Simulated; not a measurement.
# TmO: from a guess to a relaxed structure

Where does this trial cell of TmO go when cell and atoms are let free?

Computed with an electronic-structure code (DFT PBE, scalar-relativistic, plane waves, PAW; 4f electrons in the core of a trivalent norm-conserving potential, unless a step's input says otherwise).

1 further run of the same task is left out (it didn't finish).

### Step 1. The structure to begin with

It takes space group Pm-3m (No. 221, cubic). Conventional cell: a = 3.257 Å, b = 3.257 Å, c = 3.257 Å, α = 90.00°, β = 90.00°, γ = 90.00°. Around Tm (site symmetry m-3m) lie 8 O at 2.82 Å. O (site symmetry m-3m) is surrounded by 8 Tm at 2.82 Å.

Structure file:

```cif
data_structure
_symmetry_space_group_name_H-M 'P 1'
_symmetry_Int_Tables_number 1
_cell_length_a 3.2567
_cell_length_b 3.2567
_cell_length_c 3.2567
_cell_angle_alpha 90.000
_cell_angle_beta 90.000
_cell_angle_gamma 90.000
_cell_volume 34.54
loop_
_atom_site_label
_atom_site_type_symbol
_atom_site_fract_x
_atom_site_fract_y
_atom_site_fract_z
_atom_site_occupancy
Tm1 Tm 0.50000 0.50000 0.50000 1
O1 O 0.00000 0.00000 0.00000 1
```

A structure generator made this guess: species swapped into a database cell of TmPd (Pm-3m, No. 221), with O on the Pd sites. Its size is a rough estimate.

### Step 2. Probe: one point on a coarse mesh

Contents of input.yaml:

```yaml
crystal:
  lattice:
    - [3.25667657, 0.0, 0.0]
    - [0.0, 3.25667657, 0.0]
    - [0.0, 0.0, 3.25667657]
  atoms:
    - { symbol: Tm, position: [0.5, 0.5, 0.5] }
    - { symbol: O, position: [0.0, 0.0, 0.0] }
basis:
  ecutwfc: 690
kpoints:
  mp_grid: { grid: [6, 6, 6] }
hamiltonian:
  xc: pbe
  pseudopotentials:
    kind: paw
    paw: { Tm: "pseudopotentials/pbe/nc/lanthanide_3plus/Tm.nc.paw" }
scf:
  occupations: { method: gaussian, width: 0.1 }
  lower_state_search: "off"
output:
  forces: true
  stress: true
  eigenvalues: true
```

On the command line:

```console
$ dft run input.yaml --threads 1 --pin off --max-ram 2560MiB --backend cpu --events-out ev --progress --plain --runs-dir out
```

Output (excerpt; [...] marks lines left out):

```text
[...]
SCF converged after 7 iterations
Free energy (F): -1816.073260 eV
[...]
E sigma→0 (E₀):  -1816.069486 eV
Entropy (-TS):   -0.007547 eV (-3.774 meV/atom)
Fermi energy:    11.399693 eV
[...]
--- Forces (eV/Å), atoms counted from 1 ---
  atom   1  Tm     0.00000000    -0.00000000     0.00000000
  atom   2  O     -0.00000000     0.00000000    -0.00000000
[...]
--- Stress (GPa, compression-positive) ---
      -20.774782       0.000000       0.000000
        0.000000     -20.774782       0.000000
        0.000000       0.000000     -20.774782
  P = ⅓ Tr σ = -20.7748 GPa (-207.748 kbar)
--- Band table (eV; the first three rows and the last of 20) ---
  k-point 0: bands = ["-42.3669", "-14.8683", "-14.8683", "-14.8683", "-7.3015", "8.0341", "8.0341", "8.0341", "9.3669", "10.2931", "10.2931", "16.4990", "16.4990"]
[...]
```

Wall time 1.1 s (1 thread of Arm Neoverse V2, shared host); peak memory 0.26 GiB.

Read-out: pressure -20.8 GPa, largest force 0.00 eV/Å, gap on this mesh none (metal). A cheap, loose relaxation comes first.

### Step 3. Rough relaxation on the coarse mesh

input.yaml, as its differences from that of step 2:

```diff
@@ -24 +24,6 @@
   eigenvalues: true
+relax:
+  adjacent_minimum: "off"
+  f_tol: 0.04
+  max_steps: 70
+  cell: { stress_tol: 0.4 }
```

On the command line:

```console
$ dft run input.yaml --threads 1 --pin off --max-ram 2560MiB --backend cpu --events-out ev --progress --plain --runs-dir out
```

Output:

```text
Warning: RAYON_NUM_THREADS=1 ignored (pool sized by the plan → 1); use --threads N
Tm: read from a norm-conserving record beside PAW files; such a site has no one-centre terms, and under a hybrid no exact exchange with its core (scaled_semilocal), whatever hamiltonian.pseudopotentials.frozen_core_exchange says
Engine: dft, aarch64-unknown-linux-gnu
Pseudopotentials: kind: paw
Pseudopotential: Tm, nc, valence charge 11, recommended cutoff 680.284656 eV (normal), <dir>
Pseudopotential: O, paw, valence charge 6, recommended cutoff 420 eV (normal), O.paw
Functional definition: PBE
  parameter kappa = 0.804
  parameter beta = 0.06672455060314922
  exchange = pbe_x(kappa = kappa, mu = beta*pi^2/3)
  correlation = pbe_c(beta = beta)
Crystal: 2 atoms, lattice volume = 34.540 Å³
Basis set: ecut = 690 eV, 1365 PW (Γ), exchange–correlation on 60×60×60 points (8 copies of the dense FFT grid, shifted against one another)
Bands: 13, of which v1, the nominal top of the filled ones, is band 9 counted from 1 (8 counted from 0)
Symmetry: 48 space group operations
Space group: Pm-3m (ITA 221), of the structure as read, at distance tolerance 3.3e-5 Å
k-points: 20 of 216
Non-local potential: Tm, projectors of the file, l = 0: 2, l = 1: 2, l = 2: 2, l = 3: 1
Non-local potential: O, projectors of the file, l = 0: 2, l = 1: 2, l = 2: 1
PAW form: soft (Blöchl's): semilocal exchange-correlation on the pseudo side does not see the compensation charge
PAW one-centre angular grid: O, 110 points (default); XC on 64 Gauss nodes
Initial density: superposition of atomic densities (chi_scale 0.1, normalization cell, long waves kept (reshape's long-wave potential 0.00 eV rms))
Initial wavefunctions: pseudopotential atomic-orbital guess
Functional: x = pbe(κ = 0.804, μ = 0.2195149727645171), c = pbe(β = 0.06672455060314922)
SCF iter   1: F=—  HF=-1817.088881 eV  |F-HF|=—  |Δ(HF+E_count)|=         —  Δρ=1.33e-1  dr2=6.31e0  ethr=3.10e-3  ⟨swp⟩=5.0  Hψ=1295  notcnv=0
preconditioner: auto → none  [insulator: Δε(μ)=0.264 eV  Ē_g=8.636 eV  σ=0.100 eV  W_gap=0.90  n_scr=6 (ndim 8)  ℏωp=19.0 eV  f_vac=0.000  D(μ)=0.77/eV (n_scr^D=6)  ε∞_Penn≈5.8]
SCF iter   2: F=—  HF=-1816.061326 eV  |F-HF|=—  |Δ(HF+E_count)|=    1.03e0  Δρ=2.20e-2  dr2=9.94e-2  ethr=3.10e-3  ⟨swp⟩=2.8  Hψ=638  notcnv=0  defer=4
SCF iter   3: F=—  HF=-1816.067825 eV  |F-HF|=—  |Δ(HF+E_count)|=   6.50e-3  Δρ=5.32e-3  dr2=3.60e-3  ethr=5.85e-4  ⟨swp⟩=2.0  Hψ=435  notcnv=0  defer=4
SCF iter   4: F=—  HF=-1816.073130 eV  |F-HF|=—  |Δ(HF+E_count)|=   5.31e-3  Δρ=9.78e-4  dr2=2.31e-4  ethr=2.12e-5  ⟨swp⟩=2.0  Hψ=331  notcnv=0  defer=4
SCF iter   5: F=—  HF=-1816.073281 eV  |F-HF|=—  |Δ(HF+E_count)|=   1.52e-4  Δρ=9.87e-5  dr2=2.16e-6  ethr=1.36e-6  ⟨swp⟩=2.0  Hψ=332  notcnv=0  defer=4
SCF iter   6: F=—  HF=-1816.073260 eV  |F-HF|=—  |Δ(HF+E_count)|=   2.16e-5  Δρ=7.44e-6  dr2=7.82e-9  ethr=5.88e-10  ⟨swp⟩=7.0  Hψ=1334  notcnv=0
SCF iter   7: F=-1816.073260 eV  HF=-1816.073260 eV  |F-HF|=1.40e-10  |Δ(HF+E_count)|=   7.65e-9  Δρ=6.30e-7  dr2=1.70e-10  ethr=4.60e-11  ⟨swp⟩=2.0  Hψ=807  notcnv=0
SCF 1 converged in 7 iterations: F = -1816.073260 eV  dr2 = 1.70e-10
relax step   1: F+E_penalty+E_count = -1816.07325984 eV  Δ(F+E_penalty+E_count) = +0.000e0 eV  max|allowed force component| = 1.288e-29 eV/Å  Δτ_max = 0.0000 Å  P = -20.775 GPa  Ω = 34.540 Å³  (7 SCF iters, dr2 threshold 1.00e-7 eV, accepted)
Crystal: 2 atoms, lattice volume = 29.731 Å³
Basis set: ecut = 690 eV, 1237 PW (Γ), exchange–correlation on 60×60×60 points (8 copies of the dense FFT grid, shifted against one another)
Initial density: handed on by an earlier stage of this run
Initial wavefunctions: those handed on with the density
iter 1 solved again at ethr=5.33e-4 eV; its pass at ethr=3.10e-3 eV (dr2=9.06e-2 eV) is discarded
SCF iter   1: F=—  HF=-1816.674552 eV  |F-HF|=—  |Δ(HF+E_count)|=         —  Δρ=1.49e-2  dr2=8.97e-2  ethr=5.33e-4  ⟨swp⟩=1.0  Hψ=1727  notcnv=0
preconditioner: auto → none  [insulator: Δε(μ)=0.168 eV  Ē_g=10.771 eV  σ=0.100 eV  W_gap=0.75  n_scr=6 (ndim 8)  ℏωp=20.4 eV  f_vac=0.000  D(μ)=0.90/eV (n_scr^D=6)  ε∞_Penn≈4.6]
SCF iter   2: F=—  HF=-1816.655465 eV  |F-HF|=—  |Δ(HF+E_count)|=   1.91e-2  Δρ=4.17e-3  dr2=4.20e-3  ethr=5.28e-4  ⟨swp⟩=2.1  Hψ=377  notcnv=0
SCF iter   3: F=—  HF=-1816.655177 eV  |F-HF|=—  |Δ(HF+E_count)|=   2.88e-4  Δρ=1.38e-3  dr2=2.60e-4  ethr=2.47e-5  ⟨swp⟩=1.4  Hψ=359  notcnv=0
SCF iter   4: F=—  HF=-1816.655279 eV  |F-HF|=—  |Δ(HF+E_count)|=   1.02e-4  Δρ=1.30e-4  dr2=4.12e-6  ethr=1.53e-6  ⟨swp⟩=2.9  Hψ=443  notcnv=0
SCF iter   5: F=—  HF=-1816.655272 eV  |F-HF|=—  |Δ(HF+E_count)|=   7.04e-6  Δρ=2.55e-5  dr2=2.03e-7  ethr=2.42e-8  ⟨swp⟩=2.6  Hψ=416  notcnv=0
SCF iter   6: F=-1816.655272 eV  HF=-1816.655272 eV  |F-HF|=8.80e-11  |Δ(HF+E_count)|=   3.81e-8  Δρ=1.88e-6  dr2=2.91e-10  ethr=1.18e-9  ⟨swp⟩=4.6  Hψ=965  notcnv=0
the search or the solves at the SCF's close seem to have found levels that the self-consistency loop had missed (the run counts 1). By its estimate they hold under 1e-12 electrons; where the run keeps them, the occupations were computed again with them
SCF 2 converged in 6 iterations: F = -1816.655272 eV  dr2 = 2.91e-10
relax step   2: F+E_penalty+E_count = -1816.65527181 eV  Δ(F+E_penalty+E_count) = -5.820e-1 eV  max|allowed force component| = 1.989e-30 eV/Å  Δτ_max = 0.0000 Å  P = -15.696 GPa  Ω = 29.731 Å³  energy of the carried Pulay correction = +9.183e-3 eV  (6 SCF iters, dr2 threshold 2.00e-7 eV, accepted)
Crystal: 2 atoms, lattice volume = 25.390 Å³
Basis set: ecut = 690 eV, 1021 PW (Γ), exchange–correlation on 60×60×60 points (8 copies of the dense FFT grid, shifted against one another)
iter 1 solved again at ethr=2.51e-4 eV; its pass at ethr=3.10e-3 eV (dr2=4.26e-2 eV) is discarded
SCF iter   1: F=—  HF=-1816.968656 eV  |F-HF|=—  |Δ(HF+E_count)|=         —  Δρ=1.16e-2  dr2=4.21e-2  ethr=2.51e-4  ⟨swp⟩=1.0  Hψ=1739  notcnv=0
preconditioner: auto → none  [insulator: Δε(μ)=0.424 eV  Ē_g=19.329 eV  σ=0.100 eV  W_gap=0.52  n_scr=6 (ndim 8)  ℏωp=28.5 eV  f_vac=0.000  D(μ)=1.23/eV (n_scr^D=6)  ε∞_Penn≈3.2]
SCF iter   2: F=—  HF=-1816.959490 eV  |F-HF|=—  |Δ(HF+E_count)|=   9.17e-3  Δρ=4.40e-3  dr2=3.32e-3  ethr=2.48e-4  ⟨swp⟩=2.0  Hψ=349  notcnv=0
SCF iter   3: F=—  HF=-1816.959261 eV  |F-HF|=—  |Δ(HF+E_count)|=   2.28e-4  Δρ=1.12e-3  dr2=1.45e-4  ethr=1.95e-5  ⟨swp⟩=1.4  Hψ=352  notcnv=0
SCF iter   4: F=—  HF=-1816.959340 eV  |F-HF|=—  |Δ(HF+E_count)|=   7.92e-5  Δρ=1.39e-4  dr2=3.50e-6  ethr=8.53e-7  ⟨swp⟩=2.6  Hψ=446  notcnv=0
iter 5 did not close the SCF: its close was put off for the readings that it lacked (scf_convergence_deferred on its scf_iter line)
SCF iter   5: F=-1816.959342 eV  HF=-1816.959342 eV  |F-HF|=4.82e-8  |Δ(HF+E_count)|=   1.67e-6  Δρ=1.83e-5  dr2=8.26e-8  ethr=2.06e-8  ⟨swp⟩=2.4  Hψ=383  notcnv=0
SCF iter   6: F=-1816.959342 eV  HF=-1816.959342 eV  |F-HF|=4.05e-11  |Δ(HF+E_count)|=   1.22e-8  Δρ=1.61e-6  dr2=1.86e-10  ethr=4.86e-10  ⟨swp⟩=2.4  Hψ=954  notcnv=0
SCF 3 converged in 6 iterations: F = -1816.959342 eV  dr2 = 1.86e-10
relax step   3: F+E_penalty+E_count = -1816.95934212 eV  Δ(F+E_penalty+E_count) = -3.041e-1 eV  max|allowed force component| = 1.397e-30 eV/Å  Δτ_max = 0.0000 Å  P = -3.170 GPa  Ω = 25.390 Å³  energy of the carried Pulay correction = +1.874e-2 eV  (6 SCF iters, dr2 threshold 2.00e-7 eV, accepted)
Crystal: 2 atoms, lattice volume = 24.624 Å³
iter 1 solved again at ethr=4.28e-6 eV; its pass at ethr=3.10e-3 eV (dr2=7.27e-4 eV) is discarded
SCF iter   1: F=—  HF=-1816.966625 eV  |F-HF|=—  |Δ(HF+E_count)|=         —  Δρ=1.60e-3  dr2=6.59e-4  ethr=4.28e-6  ⟨swp⟩=1.9  Hψ=1665  notcnv=0
preconditioner: auto → none  [metal: Δε(μ)=0.068 eV  Ē_g=19.514 eV  σ=0.100 eV  W_gap=0.34  n_scr=6 (ndim 8)  ℏωp=29.0 eV  f_vac=0.000  D(μ)=1.17/eV (n_scr^D=6)]
SCF iter   2: F=—  HF=-1816.966504 eV  |F-HF|=—  |Δ(HF+E_count)|=   1.20e-4  Δρ=7.50e-4  dr2=8.45e-5  ethr=3.87e-6  ⟨swp⟩=1.3  Hψ=267  notcnv=0
SCF iter   3: F=—  HF=-1816.966512 eV  |F-HF|=—  |Δ(HF+E_count)|=   7.56e-6  Δρ=1.21e-4  dr2=1.63e-6  ethr=4.97e-7  ⟨swp⟩=2.1  Hψ=353  notcnv=0
iter 4 did not close the SCF: its close was put off for the readings that it lacked (scf_convergence_deferred on its scf_iter line)
SCF iter   4: F=-1816.966513 eV  HF=-1816.966513 eV  |F-HF|=2.16e-8  |Δ(HF+E_count)|=   1.43e-6  Δρ=2.29e-5  dr2=8.50e-8  ethr=9.62e-9  ⟨swp⟩=2.6  Hψ=422  notcnv=0
iter 5 did not close the SCF: its close was put off for the readings that it lacked (scf_convergence_deferred on its scf_iter line)
SCF iter   5: F=-1816.966513 eV  HF=-1816.966513 eV  |F-HF|=7.48e-10  |Δ(HF+E_count)|=   4.84e-8  Δρ=2.21e-6  dr2=1.19e-9  ethr=5.00e-10  ⟨swp⟩=2.1  Hψ=361  notcnv=0
SCF iter   6: F=-1816.966513 eV  HF=-1816.966513 eV  |F-HF|=2.05e-12  |Δ(HF+E_count)|=  2.76e-10  Δρ=2.64e-7  dr2=4.37e-12  ethr=6.98e-12  ⟨swp⟩=1.2  Hψ=781  notcnv=0
SCF 4 converged in 6 iterations: F = -1816.966513 eV  dr2 = 4.37e-12
relax step   4: F+E_penalty+E_count = -1816.96651348 eV  Δ(F+E_penalty+E_count) = -7.171e-3 eV  max|allowed force component| = 2.284e-30 eV/Å  Δτ_max = 0.0000 Å  P = +1.053 GPa  Ω = 24.624 Å³  energy of the carried Pulay correction = +2.058e-2 eV  (6 SCF iters, dr2 threshold 2.00e-7 eV, accepted)
Crystal: 2 atoms, lattice volume = 24.798 Å³
iter 1 solved again at ethr=2.28e-7 eV; its pass at ethr=3.10e-3 eV (dr2=3.88e-5 eV) is discarded
SCF iter   1: F=—  HF=-1816.966680 eV  |F-HF|=—  |Δ(HF+E_count)|=         —  Δρ=3.64e-4  dr2=3.33e-5  ethr=2.28e-7  ⟨swp⟩=2.0  Hψ=1621  notcnv=0
preconditioner: auto → none  [metal: Δε(μ)=0.069 eV  Ē_g=19.479 eV  σ=0.100 eV  W_gap=0.34  n_scr=6 (ndim 8)  ℏωp=28.9 eV  f_vac=0.000  D(μ)=1.17/eV (n_scr^D=6)]
SCF iter   2: F=—  HF=-1816.966678 eV  |F-HF|=—  |Δ(HF+E_count)|=   1.45e-6  Δρ=1.74e-4  dr2=4.50e-6  ethr=1.96e-7  ⟨swp⟩=1.4  Hψ=273  notcnv=0
iter 3 did not close the SCF: its close was put off for the readings that it lacked (scf_convergence_deferred on its scf_iter line)
SCF iter   3: F=-1816.966678 eV  HF=-1816.966678 eV  |F-HF|=6.48e-8  |Δ(HF+E_count)|=   2.19e-8  Δρ=2.67e-5  dr2=8.17e-8  ethr=2.65e-8  ⟨swp⟩=2.3  Hψ=358  notcnv=0
iter 4 did not close the SCF: its close was put off for the readings that it lacked (scf_convergence_deferred on its scf_iter line)
SCF iter   4: F=-1816.966678 eV  HF=-1816.966678 eV  |F-HF|=9.38e-10  |Δ(HF+E_count)|=   7.14e-8  Δρ=5.47e-6  dr2=5.14e-9  ethr=4.80e-10  ⟨swp⟩=2.6  Hψ=384  notcnv=0
iter 5 did not close the SCF: its close was put off for the readings that it lacked (scf_convergence_deferred on its scf_iter line)
SCF iter   5: F=-1816.966678 eV  HF=-1816.966678 eV  |F-HF|=2.89e-11  |Δ(HF+E_count)|=   2.60e-9  Δρ=4.35e-7  dr2=4.57e-11  ethr=3.02e-11  ⟨swp⟩=2.0  Hψ=350  notcnv=0
SCF iter   6: F=-1816.966678 eV  HF=-1816.966678 eV  |F-HF|=0.00e0  |Δ(HF+E_count)|=  9.09e-12  Δρ=6.17e-8  dr2=2.22e-13  ethr=1.00e-12  ⟨swp⟩=1.0  Hψ=654  notcnv=0
SCF 5 converged in 6 iterations: F = -1816.966678 eV  dr2 = 2.22e-13
relax step   5: F+E_penalty+E_count = -1816.96667839 eV  Δ(F+E_penalty+E_count) = -1.649e-4 eV  max|allowed force component| = 1.052e-30 eV/Å  Δτ_max = 0.0000 Å  P = +0.032 GPa  Ω = 24.798 Å³  energy of the carried Pulay correction = +2.016e-2 eV  (6 SCF iters, dr2 threshold 2.00e-7 eV, accepted)
Basis set: ecut = 690 eV, 1021 PW (Γ), exchange–correlation on 50×50×50 points (8 copies of the dense FFT grid, shifted against one another)
Initial wavefunctions: pseudopotential atomic-orbital guess (no wavefunctions were taken with the density)
iter 1 solved again at ethr=2.93e-7 eV; its pass at ethr=3.10e-3 eV (dr2=4.98e-5 eV) is discarded
SCF iter   1: F=—  HF=-1816.960773 eV  |F-HF|=—  |Δ(HF+E_count)|=         —  Δρ=7.00e-4  dr2=6.71e-6  ethr=2.93e-7  ⟨swp⟩=3.1  Hψ=2001  notcnv=0
preconditioner: auto → none  [metal: Δε(μ)=0.069 eV  Ē_g=19.476 eV  σ=0.100 eV  W_gap=0.34  n_scr=6 (ndim 8)  ℏωp=28.9 eV  f_vac=0.000  D(μ)=1.17/eV (n_scr^D=6)]
SCF iter   2: F=—  HF=-1816.960910 eV  |F-HF|=—  |Δ(HF+E_count)|=   1.37e-4  Δρ=3.51e-4  dr2=1.68e-6  ethr=3.95e-8  ⟨swp⟩=1.4  Hψ=325  notcnv=0
SCF iter   3: F=—  HF=-1816.960920 eV  |F-HF|=—  |Δ(HF+E_count)|=   1.07e-5  Δρ=4.79e-6  dr2=2.09e-9  ethr=9.88e-9  ⟨swp⟩=2.5  Hψ=441  notcnv=0
iter 4 did not close the SCF: its close was put off for the readings that it lacked (scf_convergence_deferred on its scf_iter line)
SCF iter   4: F=-1816.960920 eV  HF=-1816.960920 eV  |F-HF|=3.09e-10  |Δ(HF+E_count)|=   1.11e-9  Δρ=1.51e-6  dr2=5.36e-11  ethr=1.23e-11  ⟨swp⟩=2.2  Hψ=349  notcnv=0
iter 5 did not close the SCF: its close was put off for the readings that it lacked (scf_convergence_deferred on its scf_iter line)
SCF iter   5: F=-1816.960920 eV  HF=-1816.960920 eV  |F-HF|=5.00e-12  |Δ(HF+E_count)|=  3.22e-10  Δρ=1.92e-7  dr2=1.61e-12  ethr=1.00e-12  ⟨swp⟩=2.4  Hψ=433  notcnv=0
SCF iter   6: F=-1816.960920 eV  HF=-1816.960920 eV  |F-HF|=0.00e0  |Δ(HF+E_count)|=  5.23e-12  Δρ=2.48e-8  dr2=6.68e-14  ethr=1.00e-12  ⟨swp⟩=1.3  Hψ=607  notcnv=0
SCF 6 converged in 6 iterations: F = -1816.960920 eV  dr2 = 6.68e-14
relax step   6: F+E_penalty+E_count = -1816.96092029 eV  Δ(F+E_penalty+E_count) = +5.758e-3 eV  max|allowed force component| = 1.118e-30 eV/Å  Δτ_max = 0.0000 Å  P = -0.328 GPa  Ω = 24.798 Å³  stress off target by 3.28e-1 GPa  SCF on the basis re-selected at this cell (its energy is not comparable with the rows above)  (6 SCF iters)
basis re-selected at this cell: Δ(F+E_penalty+E_count) = +5.758e-3 eV, ΔP = -0.360 GPa vs the last step (what re-selecting the basis moved, of the pressure what is left beyond the Pulay correction that the steps carried, after the strain that the cell walked since its last selection, with what the two solves' SCF thresholds leave and, on support functions, any second-order correction that the steps lacked; it is no measure of the basis error at this ecutwfc). The dense FFT grid was sized anew with the basis: this SCF ran on 25×25×25 points, the steps before it on 30×30×30, so part of this shift can come from that change (see relax.cell in the input reference). This SCF's stress stands 3.28e-1 GPa from its target on what of the cell is left free (relax.cell.stress_tol is 4.00e-1 GPa) and its largest allowed force component is 1.12e-30 eV/Å (relax.f_tol is 4.00e-2 eV/Å): within both
SCF converged after 6 iterations
Free energy (F): -1816.960920 eV
Harris-Foulkes:  -1816.960920 eV  (|F-HF|=0.00e0)
Internal energy: -1816.955083 eV  (E = F + TS)
E sigma→0 (E₀):  -1816.958002 eV
Entropy (-TS):   -0.005837 eV (-2.918 meV/atom)
Fermi energy:    16.996590 eV
--- Per-component energies (eV) ---
  E_band       = -53.602739
  E_kinetic    = 494.704771
  E_local      = -623.482809  (includes V_loc(G=0)·N_el)
  E_nonlocal   = 29.819183
  E_hartree    = 195.100568
  E_xc         = -394.198704
  E_vxc        = -309.576282  (∫ρ·V_xc dr)
  E_paw        = -157.729829  (= ΣΔE_a)
  E_vpaw       = -35.268991  (= ΣTr[D̂ρ^β])
  E_aug_tail   = 0.000259  (compensation charges beyond the density's cutoff)
  E_ewald      = -1361.168522
  E_smearing   = -0.005837  (= −TS)
  E_closure    = -0.000000  (closes the sum)
  Σ components = -1816.960920   (vs F -1816.960920, Δ=0.00e0)
--- Forces (eV/Å), atoms counted from 1 ---
  atom   1  Tm     0.00000000     0.00000000    -0.00000000
  atom   2  O      0.00000000     0.00000000     0.00000000
  max |Σ_I F_I| component: 1.97e-30 eV/Å
--- Stress (GPa, compression-positive) ---
       -0.327906      -0.000000      -0.000000
       -0.000000      -0.327906      -0.000000
       -0.000000      -0.000000      -0.327906
  P = ⅓ Tr σ = -0.3279 GPa (-3.279 kbar)
--- Band table (eV; the first three rows and the last of 20) ---
  k-point 0: bands = ["-36.4535", "-8.6868", "-8.6868", "-8.6868", "-3.9335", "12.3787", "12.3787", "12.3787", "14.6913", "14.6913", "16.6774", "23.7037", "23.7037"]
  k-point 1: bands = ["-36.4224", "-9.2301", "-8.6445", "-8.6445", "-3.5404", "10.9252", "12.2011", "12.2011", "14.9566", "16.2329", "18.0808", "23.2983", "23.2983"]
  k-point 2: bands = ["-36.3597", "-10.1351", "-8.5590", "-8.5590", "-2.8675", "9.0897", "11.8297", "11.8297", "15.5694", "19.0611", "20.9382", "22.7486", "22.7486"]
  k-point 19: bands = ["-36.0938", "-9.7399", "-9.7399", "-9.7399", "-2.6084", "8.8072", "8.8072", "8.8072", "21.7260", "21.7260", "21.7260", "26.6518", "26.6518"]
--- Relaxed structure (5 steps of the walk, 5 accepted, 1 SCFs on fresh bases) ---
  F+E_penalty+E_count = -1816.96092029 eV   max|allowed force component| = 1.118e-30 eV/Å   (the final SCF, on the basis selected at the relaxed cell)
  cell:  # Å, volume = 24.7982 Å³
    - [2.916129212508894, -2.1506217712324133e-33, 2.359264181874364e-33]
    - [-2.6642030897356757e-33, 2.916129212508894, 0.0]
    - [1.3321015448678378e-33, -2.5679065925163143e-34, 2.916129212508894]
  atoms:
    - { symbol: Tm, position: [0.5, 0.5, 0.5] }
    - { symbol: O, position: [7.17141352646315e-47, -4.930346799443415e-47, 3.942526279968609e-35] }
```

Run time: 6.2 s. Hardware: 1 thread of Arm Neoverse V2, shared host; peak memory 0.28 GiB.

Relaxation path:

```
step  E - E(step 1) (eV/cell)  largest force component (eV/Å)  pressure (GPa)  volume (Å³)
   1                   0.0000                          0.0000          -20.77        34.54
   2                  -0.5820                          0.0000          -15.70        29.73
   3                  -0.8861                          0.0000           -3.17        25.39
   4                  -0.8933                          0.0000            1.05        24.62
   5                  -0.8934                          0.0000            0.03        24.80
   6                  -0.8877                          0.0000           -0.33        24.80
```

Step 1 is the start. Step 6 repeats the geometry before it on a plane-wave basis chosen anew for that cell, so its energy need not be comparable with the rows above.

|  | before | after | change |
| --- | --- | --- | --- |
| a (Å) | 3.257 | 2.916 | -10.5 % |
| b (Å) | 3.257 | 2.916 | -10.5 % |
| c (Å) | 3.257 | 2.916 | -10.5 % |
| volume (Å³/atom) | 17.27 | 12.40 | -28.2 % |
| shortest distance (Å) | 2.820 | 2.525 | -10.5 % |
| space group (0.01 Å) | Pm-3m | Pm-3m | same |

The run keeps the 48 symmetry operations of the start, so it could not have lowered the symmetry.

(Continued in part 2 of 2.)
